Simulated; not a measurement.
# TaTiNi3: a trial structure relaxed, part 2 of 2

Where does this trial cell of TaTiNi3 go when cell and atoms are let free?

DFT PBE, scalar-relativistic, plane waves, PAW. The steps go on from the part before.

## (4) Final relaxation

The end of the coarse run is made exact in the group found at a tolerance of 0.06 Å and reduced to its primitive cell.

input.yaml reads:

```yaml
crystal:
  lattice:
    - [4.248369376, 0.0, 0.0]
    - [0.0, 4.248369376, 0.0]
    - [0.0, 0.0, 4.248369376]
  atoms:
    - { symbol: Ti, position: [0.0, 0.0, 0.0] }
    - { symbol: Ta, position: [0.5, 0.5, 0.5], spin: -0.58 }
    - { symbol: Ni, position: [0.5, 0.0, 0.0] }
    - { symbol: Ni, position: [0.0, 0.5, 0.0] }
    - { symbol: Ni, position: [0.0, 0.0, 0.5] }
basis:
  ecutwfc: 420
kpoints:
  mp_grid: { grid: [10, 10, 10] }
hamiltonian:
  xc: pbe
scf:
  occupations: { method: gaussian, width: 0.1 }
output:
  forces: true
  stress: true
  eigenvalues: true
  populations: true
magnetization:
  spin_polarized: true
relax:
  adjacent_minimum: "off"
  f_tol: 0.01
  max_steps: 80
  cell: { stress_tol: 0.05 }
```

Command:

```
$ dft run input.yaml --threads 1 --pin off --max-ram 2560MiB --backend cpu --events-out ev --progress --plain --runs-dir out
```

Standard output, shortened:

```text
Warning: RAYON_NUM_THREADS=1 ignored (pool sized by the plan → 1); use --threads N
[...]
Pseudopotentials: kind: paw
Pseudopotential: Ti, paw, valence charge 12, recommended cutoff 420 eV (normal), Ti.paw
Pseudopotential: Ta, paw, valence charge 13, recommended cutoff 420 eV (normal), Ta.paw
Pseudopotential: Ni, paw, valence charge 18, recommended cutoff 420 eV (normal), Ni.paw
Functional definition: PBE
[...]
Crystal: 5 atoms, lattice volume = 76.677 Å³
Basis set: ecut = 420 eV, 1503 PW (Γ), exchange–correlation on 60×60×60 points (8 copies of the dense FFT grid, shifted against one another)
Bands: 48, of which v1, the nominal top of the filled ones, is band 40 counted from 1 (39 counted from 0)
Symmetry: 48 space group operations
Space group: Pm-3m (ITA 221), of the structure as read, at distance tolerance 4.2e-5 Å
Magnetic group: BNS 221.92 (UNI 1594), of the structure as read, at distance tolerance 4.2e-5 Å
k-points: 56 of 1000
[...]
Starting moments: Σ|m| = 0.58 μB on 1 of 5 sites
[...]
WARN: the starting moments were not kept: the SCF closed with an absolute magnetisation of 4.8e-5 μB, where they sum to 0.58 μB in size (1 site). That is at most 0.1 of that sum. Measured as dr2_m measures the in/out step, that magnetisation stands 2.8e-10 eV from none, at or under the [...]
--- Relaxed structure (3 steps of the walk, 3 accepted, 1 SCFs on fresh bases) ---
  F+E_penalty+E_count = -29947.05726551 eV   max|allowed force component| = 5.385e-29 eV/Å   (the final SCF, on the basis selected at the relaxed cell)
  cell:  # Å, volume = 76.2843 Å³
    - [4.241099115161653, 1.6024338990409423e-34, -3.209883240645393e-35]
    - [9.604572509118636e-35, 4.241099115161653, 0.0]
    - [-3.209883240645393e-35, 0.0, 4.241099115161653]
  atoms:
    - { symbol: Ti, position: [2.6444478688381505e-36, 1.1805570842389058e-37, 1.1805570840817184e-38] }
    - { symbol: Ta, position: [0.49999999999999994, 0.49999999999999994, 0.49999999999999994] }
    - { symbol: Ni, position: [0.49999999999999994, 1.4756963554311148e-37, 2.4791698769839032e-37] }
    - { symbol: Ni, position: [-1.8888913347506586e-37, 0.49999999999999994, 2.479169876983906e-37] }
    - { symbol: Ni, position: [-1.8888913347678178e-37, 8.854178132227722e-38, 0.49999999999999994] }
--- Löwdin populations: 5 sites ---
  site symbol       q [e]    m [muB]
     0     Ti     11.9241     0.0000
     1     Ta     12.8447    -0.0000
     2     Ni     17.8104    -0.0000
     3     Ni     17.8104    -0.0000
     4     Ni     17.8104    -0.0000
  spilling = 0.010125 (of n_electrons = 79.000000)
```

Run time: 2 min. Hardware: 1 thread of Arm Neoverse V2, shared host; peak memory 0.6 GiB.

Relaxation path:

| step | E - E(step 1) (eV/cell) | largest force component (eV/Å) | pressure (GPa) | volume (Å³) |
| --- | --- | --- | --- | --- |
| 1 | 0.0000 | 0.0000 | -0.69 | 76.68 |
| 2 | -0.0009 | 0.0000 | -0.12 | 76.35 |
| 3 | -0.0010 | 0.0000 | 0.00 | 76.28 |
| 4 | -0.0009 | 0.0000 | 0.00 | 76.28 |

Step 1 is the start. Step 4 repeats the geometry before it on a plane-wave basis chosen anew for that cell, so its energy need not be comparable with the rows above.

|  | before | after | change |
| --- | --- | --- | --- |
| a (Å) | 4.248 | 4.241 | -0.2 % |
| b (Å) | 4.248 | 4.241 | -0.2 % |
| c (Å) | 4.248 | 4.241 | -0.2 % |
| volume (Å³/atom) | 15.34 | 15.26 | -0.5 % |
| shortest distance (Å) | 2.124 | 2.121 | -0.2 % |
| space group (0.01 Å) | Pm-3m | Pm-3m | same |

Forces and stress were held to the start's 48 operations: a distortion of lower symmetry was not tested.

Per atom:

```csv
atom,Löwdin electrons
Ti1,11.92
Ta2,12.84
Ni3,17.81
Ni4,17.81
Ni5,17.81
```

The Löwdin counts miss 0.80 of the 79 electrons, which the atomic orbitals do not span, so they are no charges.

## (5) Results

This closing draws on all 2 parts. Changes of volume or cell count from the first structure of part 1.

| quantity | value |
| --- | --- |
| symmetry at the end (tolerance 0.05 Å) | space group Pm-3m (No. 221) |
| conventional cell | a = 4.241 Å, b = 4.241 Å, c = 4.241 Å, α = 90.00°, β = 90.00°, γ = 90.00° |
| volume | 15.26 Å³/atom |
| energy over the elements | +0.81 eV/atom |
| gap on the mesh | none (metal) |

The space group Pm-3m (No. 221) is kept, and the volume per atom grows by 38.8 % from the first guess. With a positive formation energy it can't be a ground state. No finished test with a distortion of lower symmetry is shown, so the end may be a saddle point. Spin-orbit coupling is left out for Ta. Other magnetic orders were not searched.
